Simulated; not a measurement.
# NiSeS: the cost of one run

Computed with an electronic-structure code (DFT PBE+D3(BJ), scalar-relativistic, plane waves, PAW, unless a step's input says otherwise).

3 further runs of the same task are left out: 1 that didn't finish, 2 set aside as unsound or not needed.

**1. The starting structure**

The structure is trigonal, space group P3m1 (No. 156). Conventional cell: a = 3.071 Å, b = 3.071 Å, c = 32.000 Å, α = 90.00°, β = 90.00°, γ = 120.00°. Around Ni (site symmetry 3m) lie 3 S at 2.29 Å and 3 Se at 2.29 Å. S (site symmetry 3m) has 3 Ni at 2.29 Å as nearest neighbours. Around Se (site symmetry 3m) lie 3 Ni at 2.29 Å.

Structure file:

```cif
data_structure
_symmetry_space_group_name_H-M 'P 1'
_symmetry_Int_Tables_number 1
_cell_length_a 3.0714
_cell_length_b 3.0714
_cell_length_c 32.0000
_cell_angle_alpha 90.000
_cell_angle_beta 90.000
_cell_angle_gamma 120.000
_cell_volume 261.42
loop_
_atom_site_label
_atom_site_type_symbol
_atom_site_fract_x
_atom_site_fract_y
_atom_site_fract_z
_atom_site_occupancy
Ni1 Ni 0.00000 0.00000 0.50000 1
S1 S 0.33333 0.66667 0.54505 1
Se1 Se 0.33333 0.66667 0.45495 1
```

**6. The grid**

Atoms count from 1 in the order of the input.

The upper layer of a bilayer is slid over the lower one; relaxed at each slide: the heights of all atoms; the origin of the map has Se6 above S2.

The axes are (1) slide of the upper layer along the first cell vector, from Se6 above S2: 6 values from 0.000 to 0.833, periodic; (2) slide of the upper layer along the second cell vector, from Se6 above S2: 6 values from 0.000 to 0.833, periodic.

Relaxed at each point: the heights of all atoms. Points are written as (first, second).

The two vectors of the plane (Å): (3.406, 0.000, 0.000); (-1.703, 2.950, 0.000).

(The set-up runs are not shown.)

**7. The run at (0/6, 2/6) of the map's two axes**

The input, input.yaml:

```yaml
crystal:
  lattice:
    - [3.4062372608, 0.0, 0.0]
    - [-1.7031186304, 2.9498879992, 0.0]
    - [0.0, 0.0, 22.4904099925]
  atoms:
    - { symbol: Ni, position: [0.0, 0.0, 0.2632137033] }
    - { symbol: S, position: [0.3333333333, 0.6666666667, 0.3134397356] }
    - { symbol: Se, position: [0.3333333333, 0.6666666667, 0.2000852809] }
    - { symbol: Ni, position: [0.0, 0.3333333333, 0.4939041351] }
    - { symbol: S, position: [0.3333333333, 1.0, 0.5431661609] }
    - { symbol: Se, position: [0.3333333333, 1.0, 0.4310131845] }
basis:
  ecutwfc: 420
kpoints:
  mp_grid: { grid: [12, 12, 1] }
hamiltonian:
  xc: pbe
  dispersion: d3bj
scf:
  occupations: { method: gaussian, width: 0.1 }
output:
  forces: true
  eigenvalues: true
  write_density: true
  write_potential: true
  elf: true
  volumetric_format: npy
relax:
  adjacent_minimum: "off"
  f_tol: 0.003
  max_steps: 20
  constraints: [{ site: 2 }, { sites: [0, 1, 3, 4, 5], fix: xy }]
efield:
  axis: 3
  dipole_correction: true
  ramp_width: 0.04
```

Run with:

```bash
$ dft run input.yaml --threads 1 --pin off --max-ram 3072MiB --backend cpu --events-out ev --progress --plain --runs-dir out
```

What time and memory should one allow on 1 thread of Intel Xeon 6975P-C (Granite Rapids), shared host?

About 5 min, with a peak of 0.88 GiB.
